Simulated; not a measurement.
# CrAu2: one candidate of a structure search

The task: take a trial cell of CrAu2 to zero force and stress.

Method: DFT PBE, scalar-relativistic, plane waves, PAW.

### Step 1. Starting point

Symmetry: Pn-3m, No. 224, cubic system. Conventional cell: a = 4.847 Å, b = 4.847 Å, c = 4.847 Å, α = 90.00°, β = 90.00°, γ = 90.00°. Cr (site symmetry -43m) has 4 Au at 2.10 Å as nearest neighbours. Au (site symmetry -3m) is surrounded by 2 Cr at 2.10 Å.

Structure file:

```cif
data_structure
_symmetry_space_group_name_H-M 'Pn-3m:1'
_symmetry_Int_Tables_number 224
_cell_length_a 4.8468
_cell_length_b 4.8468
_cell_length_c 4.8468
_cell_angle_alpha 90.000
_cell_angle_beta 90.000
_cell_angle_gamma 90.000
_cell_volume 113.86
loop_
_atom_site_label
_atom_site_type_symbol
_atom_site_symmetry_multiplicity
_atom_site_Wyckoff_symbol
_atom_site_fract_x
_atom_site_fract_y
_atom_site_fract_z
_atom_site_occupancy
Cr1 Cr 2 a 0.00000 0.00000 0.00000 1
Au1 Au 4 b 0.25000 0.25000 0.25000 1
```

A structure generator made this guess: species swapped into a database cell of Pb2O (Pn-3m, No. 224), with Au on the Pb sites and Cr on the O sites. Its size is a rough estimate.

### Step 2. Probe: one point on a coarse mesh

Input file input.yaml:

```yaml
crystal:
  lattice:
    - [4.84682978, 0.0, 0.0]
    - [0.0, 4.84682978, 0.0]
    - [0.0, 0.0, 4.84682978]
  atoms:
    - { symbol: Cr, position: [0.0, 0.0, 0.0], spin: 3.0 }
    - { symbol: Cr, position: [0.5, 0.5, 0.5], spin: 3.0 }
    - { symbol: Au, position: [0.25, 0.25, 0.25] }
    - { symbol: Au, position: [0.75, 0.75, 0.25] }
    - { symbol: Au, position: [0.25, 0.75, 0.75] }
    - { symbol: Au, position: [0.75, 0.25, 0.75] }
basis:
  ecutwfc: 420
kpoints:
  mp_grid: { grid: [4, 4, 4] }
hamiltonian:
  xc: pbe
scf:
  occupations: { method: gaussian, width: 0.1 }
  lower_state_search: "off"
output:
  forces: true
  stress: true
  eigenvalues: true
  populations: true
magnetization:
  spin_polarized: true
```

The run is started by

```
> dft run input.yaml --threads 1 --pin off --max-ram 2560MiB --backend cpu --events-out ev --progress --plain --runs-dir out
```

Standard output, cut to the lines that bear on the results:

```text
Warning: RAYON_NUM_THREADS=1 ignored (pool sized by the plan → 1); use --threads N
[...]
Pseudopotentials: kind: paw
Pseudopotential: Cr, paw, valence charge 14, recommended cutoff 420 eV (normal), Cr.paw
Pseudopotential: Au, paw, valence charge 19, recommended cutoff 420 eV (normal), Au.paw
Functional definition: PBE
[...]
Crystal: 6 atoms, lattice volume = 113.861 Å³
Basis set: ecut = 420 eV, 2205 PW (Γ), exchange–correlation on 72×72×72 points (8 copies of the dense FFT grid, shifted against one another)
Bands: 66, of which v1, the nominal top of the filled ones, is band 52 counted from 1 (51 counted from 0)
Symmetry: 48 space group operations
Space group: Pn-3m (ITA 224), of the structure as read, at distance tolerance 4.8e-5 Å
Magnetic group: BNS 224.110 (UNI 1612), of the structure as read, at distance tolerance 4.8e-5 Å
k-points: 10 of 64
[...]
Starting moments: Σ|m| = 6 μB on 2 of 6 sites
[...]
SCF iter   1: F=—  HF=-59342.778975 eV  |F-HF|=—  |Δ(HF+E_count)|=         —  Δρ=9.05e-2 (↑6.34e-2 ↓9.05e-2)  dr2=3.51e1  dr2_m=3.26e-1  M=5.227 μB ∫|m|=5.227 μB  β_m=0.30  ethr=3.10e-3  ⟨swp⟩=5.7  Hψ=4546  notcnv=0  defer=16
[...]
spin=Collinear: Kerker preconditioning applied to the charge; magnetization (m = ρ↑ − ρ↓) channel mixes plain (no charge-response kernel on spin).
[...]
SCF converged after 12 iterations
Magnetization: 5.0810 μB (54.5405 up, 49.4595 down)
Absolute magnetization: 5.2118 μB (∫|ρ↑−ρ↓|, with the PAW one-centre terms)
Spin contamination: 0.1691 ħ² per cell (⟨S²⟩ above its minimum at these occupations)
Per-site moments (μB) at R_I (Å): [(1.9448377965391972, 0.8657297791929068), (1.9448377965391972, 0.8657297791929068), (0.0578572866254606, 0.8657297791929068), (0.05785728662546031, 0.8657297791929068), (0.057857286625460476, 0.8657297791929068), (0.057857286625460295, 0.8657297791929068)]
Free energy (F): -59337.204277 eV
[...]
E sigma→0 (E₀):  -59337.189713 eV
Entropy (-TS):   -0.029128 eV (-4.855 meV/atom)
Fermi energy:    15.521164 eV
[...]
--- Forces (eV/Å), atoms counted from 1 ---
  atom   1  Cr     0.00000000     0.00000000     0.00000000
  atom   2  Cr     0.00000000     0.00000000     0.00000000
  atom   3  Au     0.00000000    -0.00000000     0.00000000
  atom   4  Au     0.00000000    -0.00000000     0.00000000
  atom   5  Au     0.00000000    -0.00000000    -0.00000000
  atom   6  Au     0.00000000    -0.00000000    -0.00000000
[...]
--- Stress (GPa, compression-positive) ---
       51.108737       0.000000      -0.000000
       -0.000000      51.108737       0.000000
        0.000000       0.000000      51.108737
  P = ⅓ Tr σ = 51.1087 GPa (511.087 kbar)
--- Band table (eV; the first three rows and the last of 20) ---
[...]
--- Löwdin populations: 6 sites ---
  site symbol       q [e]    m [muB]
     0     Cr     14.1710     2.4398
     1     Cr     14.1710     2.4398
     2     Au     18.7741     0.0515
     3     Au     18.7741     0.0515
     4     Au     18.7741     0.0515
     5     Au     18.7741     0.0515
  spilling = 0.005400 (of n_electrons = 104.000000)
```

Wall time 12 s (1 thread of Arm Neoverse V2, shared host); peak memory 0.44 GiB.

Site by site:

| atom | moment in the atom's sphere (μB) | Löwdin electrons |
| --- | --- | --- |
| Cr1 | 1.94 | 14.17 |
| Cr2 | 1.94 | 14.17 |
| Au3 | 0.06 | 18.77 |
| Au4 | 0.06 | 18.77 |
| Au5 | 0.06 | 18.77 |
| Au6 | 0.06 | 18.77 |

The Löwdin counts miss 0.56 of the 104 electrons, which the atomic orbitals do not span, so they are no charges.

The probe gives pressure 51.1 GPa, largest force 0.00 eV/Å, gap on this mesh none (metal). A cheap, loose relaxation comes first.

### Step 3. A loose first relaxation

input.yaml, as its differences from that of step 2:

```diff
@@ -28 +28,6 @@
   spin_polarized: true
+relax:
+  adjacent_minimum: "off"
+  f_tol: 0.04
+  max_steps: 70
+  cell: { stress_tol: 0.4 }
```

The run is started by

```
> dft run input.yaml --threads 1 --pin off --max-ram 2560MiB --backend cpu --events-out ev --progress --plain --runs-dir out
```

Standard output:

```text
Warning: RAYON_NUM_THREADS=1 ignored (pool sized by the plan → 1); use --threads N
Engine: dft, aarch64-unknown-linux-gnu
[... 4 set-up lines as earlier in the session ...]
  parameter kappa = 0.804
  parameter beta = 0.06672455060314922
  exchange = pbe_x(kappa = kappa, mu = beta*pi^2/3)
  correlation = pbe_c(beta = beta)
Crystal: 6 atoms, lattice volume = 113.861 Å³
Basis set: ecut = 420 eV, 2205 PW (Γ), exchange–correlation on 72×72×72 points (8 copies of the dense FFT grid, shifted against one another)
Bands: 66, of which v1, the nominal top of the filled ones, is band 52 counted from 1 (51 counted from 0)
[... 2 set-up lines as earlier in the session ...]
Magnetic group: BNS 224.110 (UNI 1612), of the structure as read, at distance tolerance 4.8e-5 Å
k-points: 10 of 64
Non-local potential: Cr, projectors of the file, l = 0: 3, l = 1: 2, l = 2: 3, l = 3: 1
Non-local potential: Au, projectors of the file, l = 0: 3, l = 1: 2, l = 2: 2, l = 3: 1
PAW form: soft (Blöchl's): semilocal exchange-correlation on the pseudo side does not see the compensation charge
PAW one-centre angular grid: Cr, 590 points (default); XC on 64 Gauss nodes
PAW one-centre angular grid: Au, 590 points (default); XC on 64 Gauss nodes
Initial density: superposition of atomic densities (chi_scale 0.1, normalization cell, long waves kept (reshape's long-wave potential 0.00 eV rms))
Starting moments: Σ|m| = 6 μB on 2 of 6 sites
Initial wavefunctions: pseudopotential atomic-orbital guess
Functional: x = pbe(κ = 0.804, μ = 0.2195149727645171), c = pbe(β = 0.06672455060314922)
SCF iter   1: F=—  HF=-59342.778975 eV  |F-HF|=—  |Δ(HF+E_count)|=         —  Δρ=9.05e-2 (↑6.34e-2 ↓9.05e-2)  dr2=3.51e1  dr2_m=3.26e-1  M=5.227 μB ∫|m|=5.227 μB  β_m=0.30  ethr=3.10e-3  ⟨swp⟩=5.7  Hψ=4546  notcnv=0  defer=16
preconditioner: auto → Kerker (q_TF=auto, 2.687 Å⁻¹)  [metal: Δε(μ)=0.050 eV  Ē_g=7.335 eV  σ=0.100 eV  W_gap=0.26  n_scr=32 (ndim 8)  ℏωp=26.0 eV  f_vac=0.000  D(μ)=8.91/eV (n_scr^D=92)]
spin=Collinear: Kerker preconditioning applied to the charge; magnetization (m = ρ↑ − ρ↓) channel mixes plain (no charge-response kernel on spin).
SCF iter   2: F=—  HF=-59338.437065 eV  |F-HF|=—  |Δ(HF+E_count)|=    4.34e0  Δρ=4.37e-2 (↑4.37e-2 ↓2.79e-2)  dr2=4.63e0  dr2_m=1.92e-1  M=5.027 μB ∫|m|=5.081 μB  β_m=0.30  ethr=3.10e-3  ⟨swp⟩=3.0  Hψ=2690  notcnv=0  defer=107
SCF iter   3: F=—  HF=-59337.544412 eV  |F-HF|=—  |Δ(HF+E_count)|=   8.93e-1  Δρ=2.17e-2 (↑2.17e-2 ↓1.86e-2)  dr2=1.51e0  dr2_m=7.36e-2  M=5.170 μB ∫|m|=5.241 μB  β_m=0.30  ethr=3.10e-3  ⟨swp⟩=2.1  Hψ=1800  notcnv=0  defer=107
SCF iter   4: F=—  HF=-59337.164808 eV  |F-HF|=—  |Δ(HF+E_count)|=   3.80e-1  Δρ=6.19e-3 (↑6.19e-3 ↓5.65e-3)  dr2=5.99e-2  dr2_m=5.40e-3  M=5.348 μB ∫|m|=5.426 μB  β_m=0.30  ethr=1.46e-3  ⟨swp⟩=2.0  Hψ=1944  notcnv=0  defer=107
Mixer restart at iter 4: flushing history
spin-set hold released at iteration 4 (the charge has settled, or the pull on large starting moments outlasts its swing): the magnetisation degrees of freedom join the quasi-Newton model from the next iteration; the mixer history was flushed
SCF iter   5: F=—  HF=-59337.179195 eV  |F-HF|=—  |Δ(HF+E_count)|=   1.44e-2  Δρ=5.50e-3 (↑5.50e-3 ↓3.99e-3)  dr2=3.79e-2  dr2_m=5.91e-3  M=5.295 μB ∫|m|=5.387 μB  β_m=0.65  ethr=5.76e-5  ⟨swp⟩=1.9  Hψ=1765  notcnv=0  defer=107
SCF iter   6: F=—  HF=-59337.204342 eV  |F-HF|=—  |Δ(HF+E_count)|=   2.51e-2  Δρ=3.54e-3 (↑2.11e-3 ↓3.54e-3)  dr2=2.98e-2  dr2_m=1.45e-3  M=5.206 μB ∫|m|=5.320 μB  β_m=0.63  ethr=3.64e-5  ⟨swp⟩=2.0  Hψ=2410  notcnv=0  defer=107
SCF iter   7: F=—  HF=-59337.203151 eV  |F-HF|=—  |Δ(HF+E_count)|=   1.19e-3  Δρ=1.10e-3 (↑1.10e-3 ↓1.07e-3)  dr2=6.12e-4  dr2_m=1.05e-3  M=5.145 μB ∫|m|=5.271 μB  β_m=0.81  ethr=2.87e-5  ⟨swp⟩=2.2  Hψ=1907  notcnv=0  defer=107
SCF iter   8: F=—  HF=-59337.204207 eV  |F-HF|=—  |Δ(HF+E_count)|=   1.06e-3  Δρ=4.46e-4 (↑4.46e-4 ↓4.20e-4)  dr2=1.32e-4  dr2_m=1.58e-4  M=5.099 μB ∫|m|=5.224 μB  β_m=0.91  ethr=5.89e-7  ⟨swp⟩=2.0  Hψ=2120  notcnv=0  defer=107
SCF iter   9: F=—  HF=-59337.204271 eV  |F-HF|=—  |Δ(HF+E_count)|=   6.46e-5  Δρ=1.76e-4 (↑1.76e-4 ↓7.89e-5)  dr2=3.22e-5  dr2_m=8.11e-6  M=5.085 μB ∫|m|=5.208 μB  β_m=0.95  ethr=1.27e-7  ⟨swp⟩=2.0  Hψ=2269  notcnv=0  defer=107
SCF iter  10: F=—  HF=-59337.204278 eV  |F-HF|=—  |Δ(HF+E_count)|=   6.67e-6  Δρ=8.87e-5 (↑8.87e-5 ↓3.52e-5)  dr2=1.42e-5  dr2_m=1.22e-6  M=5.083 μB ∫|m|=5.205 μB  β_m=0.98  ethr=3.09e-8  ⟨swp⟩=1.4  Hψ=1249  notcnv=0  defer=107
SCF iter  11: F=—  HF=-59337.204278 eV  |F-HF|=—  |Δ(HF+E_count)|=   2.10e-7  Δρ=2.22e-5 (↑1.49e-5 ↓2.22e-5)  dr2=1.97e-6  dr2_m=1.80e-8  M=5.081 μB ∫|m|=5.204 μB  β_m=0.99  ethr=1.37e-8  ⟨swp⟩=2.2  Hψ=1843  notcnv=0  defer=107
SCF iter  12: F=-59337.204277 eV  HF=-59337.204277 eV  |F-HF|=7.46e-8  |Δ(HF+E_count)|=   8.11e-8  Δρ=7.48e-6 (↑7.48e-6 ↓2.21e-6)  dr2=7.91e-8  dr2_m=1.61e-8  M=5.081 μB ∫|m|=5.203 μB  ethr=9.62e-11  ⟨swp⟩=8.9  Hψ=5484  notcnv=0
SCF 1 converged in 12 iterations: F = -59337.204277 eV  dr2 = 7.91e-8
relax step   1: F+E_penalty+E_count = -59337.20427740 eV  Δ(F+E_penalty+E_count) = +0.000e0 eV  max|allowed force component| = 7.324e-18 eV/Å  Δτ_max = 0.0000 Å  P = +51.109 GPa  Ω = 113.861 Å³  (12 SCF iters, dr2 threshold 1.00e-7 eV, accepted)
[... from here on, the SCF cycles and remarks between the steps are left out ...]
relax step   2: F+E_penalty+E_count = -59341.55038017 eV  Δ(F+E_penalty+E_count) = -4.346e0 eV  max|allowed force component| = 4.703e-17 eV/Å  Δτ_max = 0.0000 Å  P = +28.610 GPa  Ω = 131.338 Å³  energy of the carried Pulay correction = -8.816e-3 eV  (12 SCF iters, dr2 threshold 6.00e-7 eV, accepted)
relax step   3: F+E_penalty+E_count = -59343.91514995 eV  Δ(F+E_penalty+E_count) = -2.365e0 eV  max|allowed force component| = 1.426e-17 eV/Å  Δτ_max = 0.0000 Å  P = +12.333 GPa  Ω = 150.517 Å³  energy of the carried Pulay correction = -1.716e-2 eV  (10 SCF iters, dr2 threshold 6.00e-7 eV, accepted)
relax step   4: F+E_penalty+E_count = -59344.73497566 eV  Δ(F+E_penalty+E_count) = -8.198e-1 eV  max|allowed force component| = 2.891e-17 eV/Å  Δτ_max = 0.0000 Å  P = +2.204 GPa  Ω = 169.174 Å³  energy of the carried Pulay correction = -2.422e-2 eV  (10 SCF iters, dr2 threshold 6.00e-7 eV, accepted)
relax step   5: F+E_penalty+E_count = -59344.76446930 eV  Δ(F+E_penalty+E_count) = -2.949e-2 eV  max|allowed force component| = 2.371e-17 eV/Å  Δτ_max = 0.0000 Å  P = -0.062 GPa  Ω = 173.861 Å³  energy of the carried Pulay correction = -2.585e-2 eV  (7 SCF iters, dr2 threshold 6.00e-7 eV, accepted)
relax step   6: F+E_penalty+E_count = -59345.16895931 eV  Δ(F+E_penalty+E_count) = -4.045e-1 eV  max|allowed force component| = 1.369e-17 eV/Å  Δτ_max = 0.0000 Å  P = +3.947 GPa  Ω = 173.861 Å³  stress off target by 3.95e0 GPa  SCF on the basis re-selected at this cell (its energy is not comparable with the rows above)  (10 SCF iters)
relax step   7: F+E_penalty+E_count = -59345.31852058 eV  Δ(F+E_penalty+E_count) = -1.496e-1 eV  max|allowed force component| = 1.272e-17 eV/Å  Δτ_max = 0.0000 Å  P = +1.874 GPa  Ω = 182.377 Å³  energy of the carried Pulay correction = -2.653e-3 eV  (7 SCF iters, dr2 threshold 6.00e-7 eV, accepted)
relax step   8: F+E_penalty+E_count = -59345.36990388 eV  Δ(F+E_penalty+E_count) = -5.138e-2 eV  max|allowed force component| = 2.891e-17 eV/Å  Δτ_max = 0.0000 Å  P = +0.295 GPa  Ω = 190.827 Å³  energy of the carried Pulay correction = -6.733e-3 eV  (7 SCF iters, dr2 threshold 6.00e-7 eV, accepted)
relax step   9: F+E_penalty+E_count = -59345.37421077 eV  Δ(F+E_penalty+E_count) = -4.307e-3 eV  max|allowed force component| = 2.120e-17 eV/Å  Δτ_max = 0.0000 Å  P = +0.257 GPa  Ω = 190.827 Å³  stress off target by 2.57e-1 GPa  SCF on the basis re-selected at this cell (its energy is not comparable with the rows above)  (8 SCF iters)
basis re-selected at this cell: Δ(F+E_penalty+E_count) = -4.307e-3 eV, ΔP = -0.038 GPa vs the last step (what re-selecting the basis moved, of the pressure what is left beyond the Pulay correction that the steps carried, after the strain that the cell walked since its last selection, with what the two solves' SCF thresholds leave and, on support functions, any second-order correction that the steps lacked; it is no measure of the basis error at this ecutwfc). This SCF's stress stands 2.57e-1 GPa from its target on what of the cell is left free (relax.cell.stress_tol is 4.00e-1 GPa) and its largest allowed force component is 2.12e-17 eV/Å (relax.f_tol is 4.00e-2 eV/Å): within both
SCF converged after 8 iterations
Magnetization: 7.9704 μB (55.9852 up, 48.0148 down)
Absolute magnetization: 8.2477 μB (∫|ρ↑−ρ↓|, with the PAW one-centre terms)
Spin contamination: 0.2298 ħ² per cell (⟨S²⟩ above its minimum at these occupations)
Per-site moments (μB) at R_I (Å): [(3.4064896124982766, 1.0283418239023832), (3.4064896124982766, 1.028341823902383), (0.011753766707257602, 1.0283418239023832), (0.011753766707257581, 1.0283418239023832), (0.011753766707257557, 1.0283418239023832), (0.011753766707257376, 1.028341823902383)]
Free energy (F): -59345.374211 eV
Harris-Foulkes:  -59345.374211 eV  (|F-HF|=3.06e-10)
Internal energy: -59345.368174 eV  (E = F + TS)
E sigma→0 (E₀):  -59345.371192 eV
Entropy (-TS):   -0.006037 eV (-1.006 meV/atom)
Fermi energy:    6.707991 eV
--- Per-component energies (eV) ---
  E_band       = -2392.734435
  E_kinetic    = 3104.313697
  E_local      = -16174.568980  (includes V_loc(G=0)·N_el)
  E_nonlocal   = 464.879354
  E_hartree    = 6801.555684
  E_xc         = -1181.436429
  E_vxc        = -1442.439557  (∫ρ·V_xc dr)
  E_paw        = -41229.546690  (= ΣΔE_a)
  E_vpaw       = -1948.035341  (= ΣTr[D̂ρ^β])
  E_aug_tail   = 0.006424  (compensation charges beyond the density's cutoff)
  E_ewald      = -11130.571236
  E_smearing   = -0.006037  (= −TS)
  E_closure    = -0.000000  (closes the sum)
  Σ components = -59345.374211   (vs F -59345.374211, Δ=0.00e0)
--- Forces (eV/Å), atoms counted from 1 ---
  atom   1  Cr     0.00000000     0.00000000    -0.00000000
  atom   2  Cr    -0.00000000    -0.00000000     0.00000000
  atom   3  Au     0.00000000     0.00000000    -0.00000000
  atom   4  Au    -0.00000000    -0.00000000    -0.00000000
  atom   5  Au     0.00000000     0.00000000     0.00000000
  atom   6  Au     0.00000000    -0.00000000     0.00000000
  max |Σ_I F_I| component: 4.63e-18 eV/Å
--- Stress (GPa, compression-positive) ---
        0.256765       0.000000      -0.000000
        0.000000       0.256765       0.000000
       -0.000000       0.000000       0.256765
  P = ⅓ Tr σ = 0.2568 GPa (2.568 kbar)
--- Band table (eV; the first three rows and the last of 20) ---
  k-point 0 ↑: bands = ["-97.3988", "-97.3987", "-97.3987", "-97.3987", "-65.8607", "-65.8600", "-49.1798", "-49.1798", "-49.1798", "-49.1757", "-48.6802", "-48.6802", "-48.6793", "-48.6793", "-48.6793", "-48.6790", "-48.6790", "-48.6790", "-37.2472", "-37.2472", "-37.2472", "-37.2381", "-37.2381", "-37.2381", "1.2612", "2.4738", "2.4738", "2.4738", "2.9876", "2.9876", "3.2662", "3.2662", "3.2662", "3.6306", "4.1832", "4.1832", "4.1832", "4.3555", "4.3555", "4.4229", "4.4229", "4.4229", "4.7949", "4.7949", "4.7949", "5.2417", "5.2417", "5.5473", "5.5473", "5.5473", "6.0659", "6.1148", "6.1148", "6.1148", "6.7107", "6.7107", "7.8856", "7.8856", "7.8856", "9.9230", "9.9230", "10.6928", "10.6928", "10.6928", "13.2679", "13.2679"]
[... 3 lines left out ...]
--- Relaxed structure (7 steps of the walk, 7 accepted, 2 SCFs on fresh bases) ---
  F+E_penalty+E_count = -59345.37421077 eV   max|allowed force component| = 2.120e-17 eV/Å   (the final SCF, on the basis selected at the relaxed cell)
  cell:  # Å, volume = 190.8265 Å³
    - [5.757221128232645, 1.925929944387236e-33, 3.916057553587379e-33]
    - [-1.1555579666323415e-33, 5.757221128232646, 6.419766481290786e-35]
    - [1.861732279574328e-33, 6.419766481290786e-35, 5.757221128232645]
  atoms:
    - { symbol: Cr, position: [1.0998936899868804e-35, 5.165318073713375e-36, 3.4902545748505665e-35] }
    - { symbol: Cr, position: [0.5, 0.49999999999999994, 0.5] }
    - { symbol: Au, position: [0.25, 0.24999999999999997, 0.25] }
    - { symbol: Au, position: [0.7499999999999999, 0.7499999999999999, 0.25] }
    - { symbol: Au, position: [0.25, 0.7499999999999999, 0.7499999999999999] }
    - { symbol: Au, position: [0.7499999999999999, 0.24999999999999997, 0.7499999999999999] }
--- Löwdin populations: 6 sites ---
  site symbol       q [e]    m [muB]
     0     Cr     13.6096     4.0996
     1     Cr     13.6096     4.0996
     2     Au     19.1248    -0.0882
     3     Au     19.1248    -0.0882
     4     Au     19.1248    -0.0882
     5     Au     19.1248    -0.0882
  spilling = 0.002706 (of n_electrons = 104.000000)
```

Run time: 1.8 min. Hardware: 1 thread of Arm Neoverse V2, shared host; peak memory 0.56 GiB.

Step by step:

```
step  energy from step 1 (eV/cell)  largest force component (eV/Å)  pressure (GPa)  volume (Å³)
   1                        0.0000                          0.0000           51.11       113.86
   2                       -4.3461                          0.0000           28.61       131.34
   3                       -6.7109                          0.0000           12.33       150.52
   4                       -7.5307                          0.0000            2.20       169.17
   5                       -7.5602                          0.0000           -0.06       173.86
   6                       -7.9647                          0.0000            3.95       173.86
   7                       -8.1142                          0.0000            1.87       182.38
   8                       -8.1656                          0.0000            0.30       190.83
   9                       -8.1699                          0.0000            0.26       190.83
```

Step 1 is the start. Steps 6, 9 each repeat the geometry before them on a plane-wave basis chosen anew, so the energy can jump there without any move.

|  | before | after | change |
| --- | --- | --- | --- |
| a (Å) | 4.847 | 5.757 | +18.8 % |
| b (Å) | 4.847 | 5.757 | +18.8 % |
| c (Å) | 4.847 | 5.757 | +18.8 % |
| volume (Å³/atom) | 18.98 | 31.80 | +67.6 % |
| shortest distance (Å) | 2.099 | 2.493 | +18.8 % |
| space group (0.01 Å) | Pn-3m | Pn-3m | same |

Forces and stress were held to the start's 48 operations: a distortion of lower symmetry was not tested.

By site:

```csv
atom,moment in the atom's sphere (μB),Löwdin electrons
Cr1,3.41,13.61
Cr2,3.41,13.61
Au3,0.01,19.12
Au4,0.01,19.12
Au5,0.01,19.12
Au6,0.01,19.12
```

The Löwdin counts miss 0.28 of the 104 electrons, which the atomic orbitals do not span, so they are no charges.

(Continued in part 2 of 2.)
